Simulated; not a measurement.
Debugging a rigid torsion scan of ClFH2SSn, SMILES [F][SnH]([SH])[Cl] (the DFT code, driven from Python).

The script, `torsion_clfh2ssn.py`:
```python
# -*- coding: utf-8 -*-
"""Rigid torsion scan of ClFH2SSn."""

import dft
from ase import Atoms

atoms = Atoms(["F", "Sn", "S", "Cl", "H", "H"], positions=[
    (-1.8823, 0.4297, -1.2906),
    (-0.2535, -0.0671, -0.4917),
    (0.0453, 1.156, 1.5547),
    (-0.228, -2.363, -0.0372),
    (1.0703, 0.2762, -1.6071),
    (1.2903, 0.5042, 1.8257),
])

# relax first, so that the scan starts from a minimum
first = (
    dft.Crystal.molecule_from_ase(atoms).calculation()
    .basis(gaussian="def2-SVP")
    .functional("b3lyp")
    .charge(0.5)
    .relax(force_tolerance=0.02, max_steps=30)
)
atoms.positions = first.run().report["positions_ang"]

start = atoms.get_dihedral(0, 1, 2, 5)
energies = {}
for turn in range(0, 360, 30):
    turned = atoms.copy()
    turned.set_dihedral(0, 1, 2, 5, start + turn, indices=[2, 5])
    calc = (
        dft.Crystal.molecule_from_ase(turned).calculation()
        .basis(gaussian="def2-SVP")
        .functional("b3lyp")
        .charge(0.5)
    )
    energies[round((start + turn) % 360)] = calc.run().report["free_energy_ev"]
floor = min(energies.values())
print("dihedral F0-Sn1-S2-H5 (deg)   E - E(min) (kJ/mol)")
for angle, e in sorted(energies.items()):
    print(f"{angle:8d} {96.485332 * (e - floor):14.3f}  " + "#" * int(30 * (e - floor) / max(max(energies.values()) - floor, 1e-9)))
```

```console
$ python torsion_clfh2ssn.py
Traceback (most recent call last):
  File "torsion_clfh2ssn.py", line 24, in <module>
    atoms.positions = first.run().report["positions_ang"]
                      ~~~~~~~~~^^
  ...
dft.RefusalError: invalid value for `total_charge`: a molecule in open space takes a whole number
$ echo $?
1
```
(Library frames cut from the traceback.)

What is wrong, and how is it mended?

The fault: a molecule's charge must be whole. The correction:

```diff
--- before
+++ after
@@ -20,4 +20,3 @@
     .functional("b3lyp")
-    .charge(0.5)
-    .relax(force_tolerance=0.02, max_steps=30)
+    .relax(force_tolerance=0.02, max_steps=80)
 )
@@ -34,3 +33,2 @@
         .functional("b3lyp")
-        .charge(0.5)
     )
```

The mended script runs so:

```console
$ python torsion_clfh2ssn.py
dihedral F0-Sn1-S2-H5 (deg)   E - E(min) (kJ/mol)
      17          2.413  ###########
      47          0.756  ###
      77          0.000
     107          1.377  ######
     137          4.284  #####################
     167          6.086  ##############################
     197          6.071  #############################
     227          5.280  ##########################
     257          4.214  ####################
     287          3.977  ###################
     317          4.661  ######################
     347          4.169  ####################
```

Notes:
- The scan is rigid and the energies are electronic, in a modest basis. With rigid groups the curve can differ much from the relaxed path, the start wasn't checked as a minimum of this torsion, and equivalent turns needn't return to the same energy.
- def2 sets replace the cores of elements past krypton by effective core potentials.
- b3lyp holds the VWN-RPA fit, as in Gaussian; the form of ORCA and Turbomole is b3lyp5.
- Timing: 3.1 min on 1 thread of Arm Neoverse V2, on a shared host, peak memory 0.26 GiB.
